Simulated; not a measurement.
# CH4BFSi: single point in a Gaussian basis

Computed with the Python package of the program. Level of theory: PBE+D4/cc-pVTZ.

## (1) The system

Bond lengths: F1–B2 1.400 Å, B2–C3 1.555 Å, B2–Si4 2.057 Å, C3–Si4 1.718 Å, C3–H5 1.112 Å, C3–H6 1.137 Å, Si4–H7 1.490 Å, Si4–H8 1.464 Å. Angles (14 of 15 angles, heavy atoms first): F1–B2–C3 151.3°, F1–B2–Si4 153.9°, C3–B2–Si4 54.7°, B2–C3–Si4 77.7°, B2–Si4–C3 47.6°, B2–C3–H5 115.7°, B2–C3–H6 113.1°, Si4–C3–H5 115.6°, Si4–C3–H6 114.1°, B2–Si4–H7 104.4°, B2–Si4–H8 105.4°, C3–Si4–H7 118.0°, C3–Si4–H8 120.4°, H5–C3–H6 115.3°.

No structure file is read: the coordinates are typed or built in the script.

## (2) Script

energy.py reads:

```python
"""Single point of CH4BFSi."""

from pathlib import Path
import logging
import sys

import dft
from ase import Atoms

logging.basicConfig(stream=sys.stdout, format="%(name)s: %(message)s")
logger = logging.getLogger("run")
logger.setLevel(logging.INFO)

atoms = Atoms(["F", "B", "C", "Si", "H", "H", "H", "H"], positions=[
    (-1.5779, 1.0755, 1.5969),
    (-0.6583, 0.5233, 0.6966),
    (0.7512, 0.4811, 0.0401),
    (-0.026, -0.8735, -0.6747),
    (0.986, 1.3201, -0.6506),
    (1.577, 0.2099, 0.7738),
    (-0.8873, -0.637, -1.8669),
    (-0.0725, -2.1565, 0.0289),
])
geometry = dft.Crystal.molecule_from_ase(atoms)

setup = geometry.calculation()
setup = setup.basis(gaussian="cc-pVTZ")
setup = setup.functional("PBE", dispersion="d4")
setup = setup.accuracy("high")
setup = setup.orbitals()
outcome = setup.run(threads=1, pin="off", runs_dir="out")
summary = outcome.report

logger.info(f"E = {summary['free_energy_ev']:.6f} eV = {summary['free_energy_ev'] / 27.211386246:.7f} Ha")
print("converged:", summary["converged"], " doubts:", summary["published_state_doubts"] or "none")

lines = Path(summary["orbitals_path"]).read_text().splitlines()
field_of = lambda key: [line.split("=")[1].strip() for line in lines if line.startswith(key)]
orbitals = [(27.211386 * float(e), s, float(n)) for e, s, n in zip(field_of("Ene="), field_of("Spin="), field_of("Occup="))]
homo = max(e for e, _, n in orbitals if n > 0.5)
lumo = min(e for e, _, n in orbitals if n < 0.5)
logger.info(f"HOMO {homo:.3f} eV, LUMO {lumo:.3f} eV, gap {lumo - homo:.3f} eV")
```

## (3) The input behind the calls

The engine receives this input:

```yaml
crystal:
  periodic: [false, false, false]
  atoms:
    - { symbol: F, position_ang: [-1.5779, 1.0755, 1.5969] }
    - { symbol: B, position_ang: [-0.6583, 0.5233, 0.6966] }
    - { symbol: C, position_ang: [0.7512, 0.4811, 0.0401] }
    - { symbol: Si, position_ang: [-0.026, -0.8735, -0.6747] }
    - { symbol: H, position_ang: [0.986, 1.3201, -0.6506] }
    - { symbol: H, position_ang: [1.577, 0.2099, 0.7738] }
    - { symbol: H, position_ang: [-0.8873, -0.637, -1.8669] }
    - { symbol: H, position_ang: [-0.0725, -2.1565, 0.0289] }
accuracy: high
basis:
  gaussian:
    orbitals: cc-pVTZ
hamiltonian:
  xc: pbe
  dispersion: d4
output:
  orbitals: {}
```

## (4) Launch

The run is started by

```
$ python energy.py
```

Q: Estimate wall time and peak memory on 1 thread of Arm Neoverse V1, shared host.

About 20 s, with a peak of 0.79 GiB.
